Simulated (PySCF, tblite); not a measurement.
# C4H4BrNSi: geometry, infrared bands and NMR shifts

Aim: predict the infrared bands and NMR shifts of C4H4BrNSi (`N#CCC#C[SiH2]Br`).

Programs: tblite 0.8.0 and PySCF 2.14.0, with density-fitted response routines of our own. Each step states its level of theory. These are calculated values for one molecule in the gas phase, unless marked as measured. Atoms are numbered from 0 throughout.

**1. The starting structure**

11 atoms, charge 0, multiplicity 1; geometry from: force field or distance geometry start.

Bonds of the start (Å): N0–C1 1.16, C1–C2 1.47, C2–C3 1.46, C3–C4 1.20, C4–Si5 1.87, Si5–Br6 2.22, C2–H7 1.10, C2–H8 1.10, Si5–H9 1.49, Si5–H10 1.48.

**2. Geometry optimisation with GFN2-xTB**

The job: settings as JSON, then the geometry in Å.

```
{"job": {"kind": "relax", "xc": "GFN2-xTB", "basis": "xTB"}, "charge": 0, "multiplicity": 1}
N     -3.502100    -1.338400     0.768300
C     -2.777600    -0.446500     0.610800
C     -1.845600     0.679100     0.435800
C     -0.438100     0.298800     0.337300
C      0.720100    -0.024100     0.282000
Si     2.520300    -0.512600     0.161000
Br     3.720000     1.336200    -0.120200
H     -2.127800     1.227300    -0.475700
H     -1.976900     1.385200     1.262800
H      2.961000    -1.186300     1.415900
H      2.752200    -1.416000    -0.994400
```

Launch:

```console
OMP_NUM_THREADS=1 python probes_run.py task.json out
```

One launch serves the whole session: the jobs run in the order shown.

Log:

```text
step      E/eV     max force
  0    -524.54510    2.329
  1    -524.49011    6.012
  2    -524.60068    0.555
  3    -524.60844    1.269
  4    -524.62684    0.329
  5    -524.63492    0.224
  6    -524.63956    0.175
  7    -524.64150    0.115
  8    -524.64354    0.175
  9    -524.64576    0.196
 10    -524.64814    0.156
 11    -524.64979    0.096
 12    -524.65080    0.072
 13    -524.65152    0.091
 14    -524.65221    0.100
 15    -524.65291    0.079
 16    -524.65352    0.067
 17    -524.65401    0.058
 18    -524.65448    0.079
 19    -524.65496    0.088
 20    -524.65541    0.068
 21    -524.65584    0.060
 22    -524.65625    0.078
 23    -524.65661    0.080
 24    -524.65691    0.058
 25    -524.65716    0.043
 26    -524.65737    0.042
 27    -524.65756    0.041
 28    -524.65771    0.032
 29    -524.65781    0.023
 30    -524.65787    0.017
 31    -524.65789    0.013
 32    -524.65790    0.008
```

Step by step: (the energy doesn't fall at every step)

```
step  energy from step 0 (eV)  largest force (eV/Å)
   0                   0.0000                2.3286
   1                   0.0550                6.0117
   2                  -0.0556                0.5550
   3                  -0.0633                1.2693
   4                  -0.0817                0.3291
   5                  -0.0898                0.2244
   6                  -0.0945                0.1754
   7                  -0.0964                0.1145
   8                  -0.0984                0.1750
   9                  -0.1007                0.1960
  10                  -0.1030                0.1563
  11                  -0.1047                0.0963
  12                  -0.1057                0.0723
  13                  -0.1064                0.0907
  14                  -0.1071                0.1000
  15                  -0.1078                0.0789
  16                  -0.1084                0.0669
  17                  -0.1089                0.0580
  18                  -0.1094                0.0790
  19                  -0.1099                0.0881
  20                  -0.1103                0.0684
  21                  -0.1107                0.0598
  22                  -0.1111                0.0783
  23                  -0.1115                0.0797
  24                  -0.1118                0.0584
  25                  -0.1121                0.0429
  26                  -0.1123                0.0418
  27                  -0.1125                0.0413
  28                  -0.1126                0.0316
  29                  -0.1127                0.0232
  30                  -0.1128                0.0170
  31                  -0.1128                0.0126
  32                  -0.1128                0.0082
```

Distances of close pairs at the start and the end, largest changes first:

```csv
bond,before (Å),after (Å),change (Å)
Si5–H9,1.491,1.454,-0.037
Si5–H10,1.485,1.454,-0.031
C4–Si5,1.869,1.841,-0.029
C1–C2,1.472,1.446,-0.026
N0–C1,1.160,1.142,-0.018
C2–C3,1.461,1.451,-0.010
Si5–Br6,2.222,2.231,+0.010
C2–H7,1.100,1.096,-0.005
```

The final coordinates are the input of the step that follows.

**3. Harmonic vibrations with GFN2-xTB**

The job: settings as JSON, then the geometry in Å.

```
{"job": {"kind": "ir", "xc": "GFN2-xTB", "basis": "xTB"}, "charge": 0, "multiplicity": 1}
N     -3.349121    -1.346722     0.750498
C     -2.687507    -0.427127     0.608084
C     -1.830222     0.723544     0.427348
C     -0.446280     0.293560     0.346948
C      0.691411    -0.095878     0.283974
Si     2.462318    -0.585536     0.175508
Br     3.586807     1.321054    -0.106212
H     -2.113921     1.242701    -0.494895
H     -1.960566     1.405976     1.274592
H      2.933105    -1.147102     1.431352
H      2.719401    -1.381800    -1.013578
```

Log:

```text
mode    cm-1     km/mol
  1       9.6     14.57
  2      46.6     11.29
  3      81.6      1.39
  4     136.0     10.96
  5     233.8     21.21
  6     294.6      0.41
  7     335.4      0.05
  8     365.8      2.58
  9     399.8     20.40
 10     482.2    121.97
 11     487.6      6.05
 12     573.8      0.49
 13     632.3     15.31
 14     716.1    610.89
 15     757.9    271.71
 16     883.3     11.13
 17     964.3      9.29
 18    1095.0     10.35
 19    1099.0      0.56
 20    1251.8     12.34
 21    1377.7     13.51
 22    2323.9    277.19
 23    2338.2    302.50
 24    2349.6    142.43
 25    2417.7    198.56
 26    2932.9      2.55
 27    2944.8      3.78
```

Hardware: 1 thread of Arm Neoverse N1, shared host.

Which atoms move in the most intense modes:

| cm⁻¹ | km/mol | atoms |
| --- | --- | --- |
| 234 | 21.2 | C4 64 % |
| 482 | 122.0 | H10 37 %, H9 37 %, Si5 16 % |
| 716 | 610.9 | H10 42 %, H9 41 %, Si5 13 % |
| 758 | 271.7 | H9 48 %, H10 47 % |
| 2324 | 277.2 | C3 51 %, C4 46 % |
| 2338 | 302.5 | H9 49 %, H10 47 % |
| 2350 | 142.4 | H10 49 %, H9 48 % |
| 2418 | 198.6 | C1 59 %, N0 39 % |

**4. Nuclear shieldings: PBE0/pcSseg-1**

Same as in step 3 but for these lines:

```diff
@@ -1,2 +1,2 @@
-{"job": {"kind": "ir", "xc": "GFN2-xTB", "basis": "xTB"}, "charge": 0, "multiplicity": 1}
+{"job": {"kind": "nmr", "xc": "PBE0", "basis": "pcSseg-1"}, "charge": 0, "multiplicity": 1}
 N     -3.349121    -1.346722     0.750498
```

With the program's defaults for keys left out, this is: GIAO PBE0/pcSseg-1 NMR shielding, non-relativistic, gas phase.

Log:

```text
coarse grid: 49472 points
cycle   1  E = -3072.1324212884  dE = -2.919e-01  |g| = 8.560e-01  |ddm| = 3.556e+00
cycle   2  E = -3071.9410970250  dE =  1.913e-01  |g| = 1.123e+00  |ddm| = 1.378e+00
cycle   3  E = -3072.1612485877  dE = -2.202e-01  |g| = 4.990e-01  |ddm| = 1.068e+00
cycle   4  E = -3072.2137369479  dE = -5.249e-02  |g| = 8.311e-02  |ddm| = 3.502e-01
cycle   5  E = -3072.2149994754  dE = -1.263e-03  |g| = 4.615e-02  |ddm| = 1.084e-01
cycle   6  E = -3072.2154678736  dE = -4.684e-04  |g| = 1.283e-02  |ddm| = 3.741e-02
cycle   7  E = -3072.2155085781  dE = -4.070e-05  |g| = 1.960e-03  |ddm| = 1.279e-02
cycle   8  E = -3072.2155092267  dE = -6.486e-07  |g| = 4.289e-04  |ddm| = 1.992e-03
final grid: 102312 points
cycle   9  E = -3072.2155046258  dE =  6.985e-08  |g| = 7.716e-04  |ddm| = 1.464e-03
cycle  10  E = -3072.2155040314  dE =  5.944e-07  |g| = 1.812e-03  |ddm| = 1.613e-03
cycle  11  E = -3072.2155047521  dE = -7.207e-07  |g| = 1.554e-04  |ddm| = 1.138e-03
cycle  12  E = -3072.2155047562  dE = -4.105e-09  |g| = 2.533e-05  |ddm| = 1.286e-04
cycle  13  E = -3072.2155047563  dE = -1.328e-10  |g| = 8.822e-06  |ddm| = 2.412e-05
converged SCF energy = -3072.2155047563

GIAO shielding tensors (ppm)
atom      isotropic    diamagn.    paramagn.     s11        s22        s33       span
  0 N      -36.644     338.896    -375.540   -208.502   -200.639    299.208    507.710
  1 C       69.498     260.759    -191.261    -44.283    -40.602    293.379    337.662
  2 C      176.645     246.853     -70.208    165.578    175.389    188.969     23.392
  3 C       79.660     271.717    -192.057    -11.432     -6.744    257.154    268.586
  4 C       98.487     258.385    -159.898      6.618     21.785    267.058    260.440
  5 Si     393.963     879.412    -485.449    374.563    376.374    430.950     56.387
  6 Br    2717.907    3124.738    -406.830   2508.794   2764.827   2880.101    371.307
  7 H       28.325      26.644       1.681     23.120     27.612     34.245     11.125
  8 H       28.326      25.378       2.949     23.121     27.611     34.247     11.125
  9 H       26.287      27.767      -1.480     21.729     24.696     32.436     10.707
 10 H       26.286      28.321      -2.035     21.728     24.695     32.437     10.709
```

Wall time 40 s (1 thread of Arm Neoverse N1, shared host); peak memory 0.73 GiB.

Shifts follow as δ = σ(reference) − σ, with reference shieldings (ppm) from runs at the same level and on the same kind of geometry: ¹H TMS 31.72, ¹³C TMS 186.9, ²⁹Si TMS 349.2, ¹⁵N NH3 267.7, ⁷⁹Br HBr 2622. The references are single molecules in the gas phase, so shifts against H2O, NH3, PH3, H3PO4 or CFCl3 are not on the usual liquid scales and can be off by tens of ppm. Atoms listed in one row are averaged.

```
  atoms                            environment  σ (ppm)  δ (ppm)  δ scaled to CDCl3
     C1                         nitrile carbon     69.5    117.4              112.7
     C3                          alkyne carbon     79.7    107.3              102.8
     C4                          alkyne carbon     98.5     88.4               84.4
     C2                 sp3 CH2 α to a nitrile    176.6     10.3                8.1
H9, H10  hydrogen on a silicon bonded to C, Br    26.29     5.43                  –
 H7, H8  hydrogen on an sp3 CH2 α to a nitrile    28.33     3.39               3.30
     N0                       nitrile nitrogen    -36.6    304.4                  –
    Si5           silicon bonded to C, Br, 2 H    394.0    -44.8                  –
    Br6                   bromine bonded to Si     2718      -96                  –
```

The scaled column applies a straight-line fit of computed shieldings to shifts measured in CDCl3, with any fitted terms for Cl, Br or S neighbours (root-mean-square error 0.16 ppm for H, 1.9 ppm for C).

The run also stored atomic charges by several schemes (e):

| atoms | Mulliken | IAO | Hirshfeld | ESP fit |
| --- | --- | --- | --- | --- |
| N0 | -0.23 | -0.22 | -0.21 | -0.47 |
| C1 | 0.06 | 0.15 | 0.09 | 0.49 |
| C2 | -0.14 | -0.31 | -0.01 | -0.52 |
| C3 | 0.05 | 0.01 | -0.01 | 0.14 |
| C4 | -0.40 | -0.35 | -0.16 | -0.22 |
| Si5 | 0.74 | 0.77 | 0.36 | 0.19 |
| Br6 | -0.36 | -0.26 | -0.12 | -0.15 |

Mayer bond orders: N0–C1 3.06, C1–C2 1.02, C2–C3 1.08, C3–C4 2.51, C4–Si5 1.00, Si5–Br6 0.94.

**5. Results**

```
                                                              quantity                         value
                             strongest single infrared mode (GFN2-xTB)          716 cm⁻¹, 611 km/mol
                                          zero-point energy (GFN2-xTB)                 39.4 kcal/mol
                                ¹³C shifts against TMS (PBE0/pcSseg-1)  117.4, 107.3, 88.4, 10.3 ppm
¹H shifts against TMS (PBE0/pcSseg-1, means over atoms taken as alike)                5.43, 3.39 ppm
                                ¹⁵N shifts against NH3 (PBE0/pcSseg-1)                     304.4 ppm
                               ²⁹Si shifts against TMS (PBE0/pcSseg-1)                     -44.8 ppm
                               ⁷⁹Br shifts against HBr (PBE0/pcSseg-1)                       -96 ppm
```

Over 32 steps the energy fell by 0.113 eV; of the close pairs, Si5–H9 changed most, 1.491 to 1.454 Å. All 27 modes are real, so the xTB geometry is a minimum. The strongest single mode, at 716 cm⁻¹, moves mainly H10 and H9. GFN2-xTB is a fitted tight-binding method: band positions and strengths are rough. Its intensities can rank the bands wrongly. The most deshielded carbon is C1 (nitrile carbon), at 117.4 ppm: this is the usual window of a C≡N carbon, which has no attached hydrogen. At PBE0/pcSseg-1: The largest span, 508 ppm, is at N0, where the paramagnetic term is -376 ppm. Spin-orbit coupling is left out, which matters for shieldings and couplings at and beside the heavy atoms.
